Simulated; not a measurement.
# Ca2Sn: short molecular dynamics

Program: an electronic-structure code. Level of theory: DFT PBE, scalar-relativistic, plane waves, PAW. These are calculated values, not measurements.

**1. The starting structure**

It takes space group Fm-3m (No. 225, cubic). The conventional cell has a = 7.561 Å, b = 7.561 Å, c = 7.561 Å, α = 90.00°, β = 90.00°, γ = 90.00°. Around Ca (site symmetry -43m) lie 4 Sn at 3.27 Å. Sn (site symmetry m-3m) has 8 Ca at 3.27 Å as nearest neighbours.

As a file:

```xyz
18
Lattice="7.5611 3.7805 -3.7805 3.7805 7.5611 3.7805 7.5611 -3.7805 3.7805" Properties=species:S:1:pos:R:3 pbc="T T T"
Ca   13.2319    5.6708    5.6708
Ca   13.2319    1.8903    1.8903
Ca    9.4513    1.8903   -1.8903
Ca    5.6708    1.8903    1.8903
Ca    9.4513    5.6708    1.8903
Ca    9.4513    1.8903    5.6708
Ca    9.4513    1.8903    1.8903
Ca   13.2319    5.6708    1.8903
Ca    9.4513    5.6708   -1.8903
Ca    5.6708    5.6708    1.8903
Ca    5.6708    1.8903   -1.8903
Ca    9.4513    5.6708    5.6708
Sn    7.5611    0.0000    0.0000
Sn   11.3416    3.7805    0.0000
Sn    0.0000    0.0000    0.0000
Sn    3.7805    3.7805    0.0000
Sn    7.5611    7.5611    0.0000
Sn    7.5611    3.7805    3.7805
```

It goes back to a database entry, which need not be the stable form.

No relaxation comes first: the listed cell is the starting point.

**2. The perfect supercell on the trajectory's mesh**

Input file input.yaml:

```yaml
crystal:
  lattice:
    - [7.56106172, 3.78053086, -3.78053086]
    - [3.78053086, 7.56106172, 3.78053086]
    - [7.56106172, -3.78053086, 3.78053086]
  atoms:
    - { symbol: Ca, position: [0.375, 1.0, 0.875] }
    - { symbol: Ca, position: [0.7083333333, 0.3333333333, 0.875] }
    - { symbol: Ca, position: [0.875, 0.0, 0.375] }
    - { symbol: Ca, position: [0.2083333333, 0.3333333333, 0.375] }
    - { symbol: Ca, position: [0.5416666667, 0.6666666667, 0.375] }
    - { symbol: Ca, position: [0.0416666667, 0.6666666667, 0.875] }
    - { symbol: Ca, position: [0.4583333333, 0.3333333333, 0.625] }
    - { symbol: Ca, position: [0.7916666667, 0.6666666667, 0.625] }
    - { symbol: Ca, position: [0.9583333333, 0.3333333333, 0.125] }
    - { symbol: Ca, position: [0.2916666667, 0.6666666667, 0.125] }
    - { symbol: Ca, position: [0.625, 0.0, 0.125] }
    - { symbol: Ca, position: [0.125, 1.0, 0.625] }
    - { symbol: Sn, position: [0.5, 0.0, 0.5] }
    - { symbol: Sn, position: [0.8333333333, 0.3333333333, 0.5] }
    - { symbol: Sn, position: [0.0, 0.0, 0.0] }
    - { symbol: Sn, position: [0.3333333333, 0.3333333333, 0.0] }
    - { symbol: Sn, position: [0.6666666667, 0.6666666667, 0.0] }
    - { symbol: Sn, position: [0.1666666667, 0.6666666667, 0.5] }
  symmetry: { detect: false }
basis:
  ecutwfc: 420
kpoints:
  mp_grid: { grid: [2, 2, 2], shift: [0.5, 0.5, 0.5] }
hamiltonian:
  xc: pbe
scf:
  occupations: { method: gaussian, width: 0.1 }
output:
  forces: true
  stress: true
  eigenvalues: true
```

Run with:

```
dft run input.yaml --threads 4 --pin off --max-ram 5120MiB --backend cpu --events-out ev --progress --plain --runs-dir out
```

What time and memory should one allow on 4 threads of Intel Xeon 6975P-C (Granite Rapids), shared host?

About 4.8 s, with a peak of 1.6 GiB.
